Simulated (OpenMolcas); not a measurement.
**A workflow on Cl**

We compute a series of 9 runs (ROHF/cc-pVTZ, CASSCF(7,4)/cc-pVTZ, CASPT2(7,4)/cc-pVTZ, CASPT2[IPEA 0](7,4)/cc-pVTZ, SC-NEVPT2(7,4)/cc-pVTZ, PC-NEVPT2(7,4)/cc-pVTZ, MC-PDFT[tPBE](7,4)/cc-pVTZ, MC-PDFT[ftPBE](7,4)/cc-pVTZ, and more) of Cl. 

Program for the calculation: OpenMolcas 26.06.

## (1) A single-point energy at ROHF/cc-pVTZ (run 1)

Contents of step1.input:

```
&gateway
 baslib = $CurrDir
 coord
 1
 angstrom
 Cl       0.000000       0.000000       0.000000
 basis = cc-pVTZ
 group = NoSym

&seward

&scf
 uhf
 spin = 2
 prorbitals = 1 2

&rasscf
 fileorb = $Project.UnaOrb
 spin = 2
 nactel = 1 0 0
 inactive = 8
 ras2 = 1
 outorbitals = Canonical
 orblisting = Nothing
```

The basis set cc-pVTZ is read from a file made from the Basis Set Exchange's data (not shown).

Launch:

```sh
$ export MOLCAS_MEM=1860
$ pymolcas step1.input > step1.log
```

Standard output:

```text
--- Start Module: gateway ---
[...]
--- Stop Module: gateway /rc=_RC_ALL_IS_WELL_ ---
[...]
      Basis functions           34
[...]
--- Start Module: scf ---
[...]
       Convergence after   8 Iterations
[...]
::    Total SCF energy                               -459.4854339164
[...]
      Total spin, S                                     0.5046389669
[...]
--- Stop Module: scf /rc=_RC_ALL_IS_WELL_ ---
--- Start Module: rasscf ---
[...]
      Number of active orbitals                  1
[...]
      Spin quantum number                      0.5
[...]
      Active orbitals                            1
[...]
      Number of CSFs                             1
[...]
      Number of root(s) required                 1
[...]
      Convergence after  7 iterations
[...]
      printout of CI-coefficients larger than  0.05 for root  1
      energy=    -459.479837
      conf/sym  1     Coeff  Weight
             1  u   1.00000 1.00000
      Natural orbitals and occupation numbers for root  1
      sym 1:   1.000000
      ************************************************************************************************************************
      *                                                    Final results                                                     *
[...]
::    RASSCF root number  1 Total energy:   -459.47983658
[...]
      Total electronic charge=   17.000000
      Total            charge=   -0.000000
[...]
      Dipole Moment (debye):
      Origin of the operator (angstrom)=    0.0000    0.0000    0.0000
                   X= -1.0207E-14               Y= -4.4158E-15               Z=  1.3526E-14           Total=  1.7511E-14
      Quadrupole Moment (debye*angstrom):
[...]
--- Stop Module: rasscf /rc=_RC_ALL_IS_WELL_ ---
[...]
```

It took 3.3 s on 1 thread of Intel Xeon Platinum 8259CL at 2.50GHz (Skylake/Cascade Lake), shared host; peak memory 0.37 GiB.

## (2) The Cl atom: a single-point energy at CASSCF(7,4)/cc-pVTZ (run 2)

Contents of step2.input:

```
* Cl CASSCF

&GATEWAY
  BASLIB = $CurrDir
  COORD
  1
  angstrom
  Cl       0.000000       0.000000       0.000000
  BASIS = cc-pVTZ
  GROUP = NoSym

&SEWARD

&RASSCF
  FILEORB = $CurrDir/step1.RasOrb
  SPIN = 2
  NACTEL = 7 0 0
  INACTIVE = 5
  RAS2 = 4
  ORBLISTING = Nothing
  ORBAPPEAR = Compact
```

The basis set cc-pVTZ is read from a file made from the Basis Set Exchange's data (not shown).

Run the same way, it converges to -459.47984 Eh (log not shown).

Run 3 isn't shown in full; the table further down has it.

## (3) The Cl atom: a single-point energy at CASPT2[IPEA 0](7,4)/cc-pVTZ (run 4)

Contents of step4.inp:

```
>>> EXPORT MOLCAS_PRINT=2
&GATEWAY
BasLib = $CurrDir
Coord
1
angstrom
Cl       0.000000       0.000000       0.000000
Basis = cc-pVTZ
Group = NoSym
&SEWARD
&RASSCF
FileOrb = $CurrDir/step2.RasOrb
Spin = 2
Nactel = 7 0 0
Inactive = 5
Ras2 = 4
OrbListing = Nothing
OrbAppear = Compact
&CASPT2
IPEA = 0
Imaginary = 0.1
Frozen = 5
```

The basis set cc-pVTZ is read from a file made from the Basis Set Exchange's data (not shown).

Launch:

```sh
$ export MOLCAS_MEM=1860
$ pymolcas step4.inp > step4.log
```

Standard output:

```text
--- Start Module: gateway ---
[...]
--- Stop Module: gateway /rc=_RC_ALL_IS_WELL_ ---
[...]
      Basis functions           34
[...]
--- Start Module: rasscf ---
[...]
      Number of active orbitals                  4
[...]
      Spin quantum number                      0.5
[...]
      Active orbitals                            4
[...]
      Number of CSFs                             4
[...]
      Number of root(s) required                 1
[...]
 ###    WARNING: Problems in orbital optimization.                           ###
 ###############################################################################
  Warning: In symmetry  1, orbital p=   6 has diagonal density matrix element D(p,p) close to two. (2 - D(p,p))=  0.000000E+00
[...]
 ###    WARNING: Problems in orbital optimization.                           ###
 ###############################################################################
  Warning: In symmetry  1, orbital p=   6 has diagonal density matrix element D(p,p) close to two. (2 - D(p,p))=  0.000000E+00
[...]
 ###    WARNING: Problems in orbital optimization.                           ###
 ###############################################################################
  Warning: In symmetry  1, orbital p=   6 has diagonal density matrix element D(p,p) close to two. (2 - D(p,p))=  0.000000E+00
[...]
 ###    WARNING: Problems in orbital optimization.                           ###
 ###############################################################################
  Warning: In symmetry  1, orbital p=   6 has diagonal density matrix element D(p,p) close to two. (2 - D(p,p))=  4.440892E-16
[...]
      Convergence after  4 iterations
[...]
      printout of CI-coefficients larger than  0.05 for root  1
      energy=    -459.479837
      conf/sym  1111     Coeff  Weight
             1  222u   1.00000 1.00000
      Natural orbitals and occupation numbers for root  1
      sym 1:   2.000000   2.000000   2.000000   1.000000
      ************************************************************************************************************************
      *                                                    Final results                                                     *
[...]
::    RASSCF root number  1 Total energy:   -459.47983658
[...]
      Total electronic charge=   17.000000
      Total            charge=   -0.000000
[...]
      Dipole Moment (debye):
      Origin of the operator (angstrom)=    0.0000    0.0000    0.0000
                   X=  2.5883E-15               Y= -7.5374E-16               Z= -2.3768E-15           Total=  3.5940E-15
      Quadrupole Moment (debye*angstrom):
[...]
--- Stop Module: rasscf /rc=_RC_ALL_IS_WELL_ ---
--- Start Module: caspt2 ---
[...]
 ###    WARNING: User changed nr of frozen orbitals.                         ###
 ###############################################################################
[...]
      E2 (Variational):          -0.1704453560
      Total energy:            -459.6502819393
[...]
      Reference weight:           0.94140
[...]
::    CASPT2 Root  1     Total energy:   -459.65028194
[...]
--- Stop Module: caspt2 /rc=_RC_ALL_IS_WELL_ ---
[...]
```

Run time: 2.5 s. Hardware: 1 thread of Intel Xeon Platinum 8259CL at 2.50GHz (Skylake/Cascade Lake), shared host; peak memory 0.37 GiB.

Runs 5 to 8 aren't shown in full; the table further down has their settings and results.

## (4) The Cl atom: a single-point energy at MRCI(7,4)/cc-pVTZ (run 9)

Contents of step9.input:

```
&GATEWAY
  BasLib=$CurrDir
  Coord
  1
  angstrom
  Cl       0.000000       0.000000       0.000000
  Basis=cc-pVTZ
  Group=NoSym

&SEWARD

&RASSCF
  FileOrb=$CurrDir/step2.RasOrb
  Spin=2
  Nactel=7 0 0
  Inactive=5
  Ras2=4
  OrbListing=Nothing
  OrbAppear=Compact

&MOTRA
  LumOrb
  Frozen=5

&GUGA
  Electrons=7
  Spin=2
  Inactive=0
  Active=4
  CIAll=1

&MRCI
  SDCI
```

The basis set cc-pVTZ is read from a file made from the Basis Set Exchange's data (not shown).

Run the same way, it converges to -459.66012 Eh (log not shown).

## (5) All runs side by side

```
run                        level   active rule  inactive  energy (Eh)  dipole moment (D) of the reference  wall time
  1                 ROHF/cc-pVTZ             –         –  -459.479837                                0.00      3.3 s
  2          CASSCF(7,4)/cc-pVTZ  full valence         5  -459.479837                                0.00      2.2 s
  3          CASPT2(7,4)/cc-pVTZ  full valence         5  -459.645561                                0.00      2.4 s
  4  CASPT2[IPEA 0](7,4)/cc-pVTZ  full valence         5  -459.650282                                0.00      2.5 s
  5       SC-NEVPT2(7,4)/cc-pVTZ  full valence         5  -459.625038                                0.00      2.4 s
  6       PC-NEVPT2(7,4)/cc-pVTZ  full valence         5  -459.625776                                0.00      2.4 s
  7   MC-PDFT[tPBE](7,4)/cc-pVTZ  full valence         5  -459.953804                                0.00      2.6 s
  8  MC-PDFT[ftPBE](7,4)/cc-pVTZ  full valence         5  -460.043559                                0.00      2.6 s
  9            MRCI(7,4)/cc-pVTZ  full valence         5  -459.660122                                0.00      2.6 s
```

## (6) What came out

```
                                      quantity          value
                  Cl atom, run 9: total energy  -459.66012 Eh
Cl atom, run 9: dipole moment (CASSCF density)         0.00 D
```

**Reading.** Below the ROHF energy at the same shape and in the same basis (cc-pVTZ): CASSCF(7,4) +0.0 mEh; CASPT2(7,4) -165.7 mEh; CASPT2[IPEA 0](7,4) -170.4 mEh; SC-NEVPT2(7,4) -145.2 mEh; PC-NEVPT2(7,4) -145.9 mEh; MRCI(7,4) -180.3 mEh. Active-space methods hold only the correlation inside their space unless a perturbation or CI step follows. All runs together took 23 s, the longest 3.3 s.
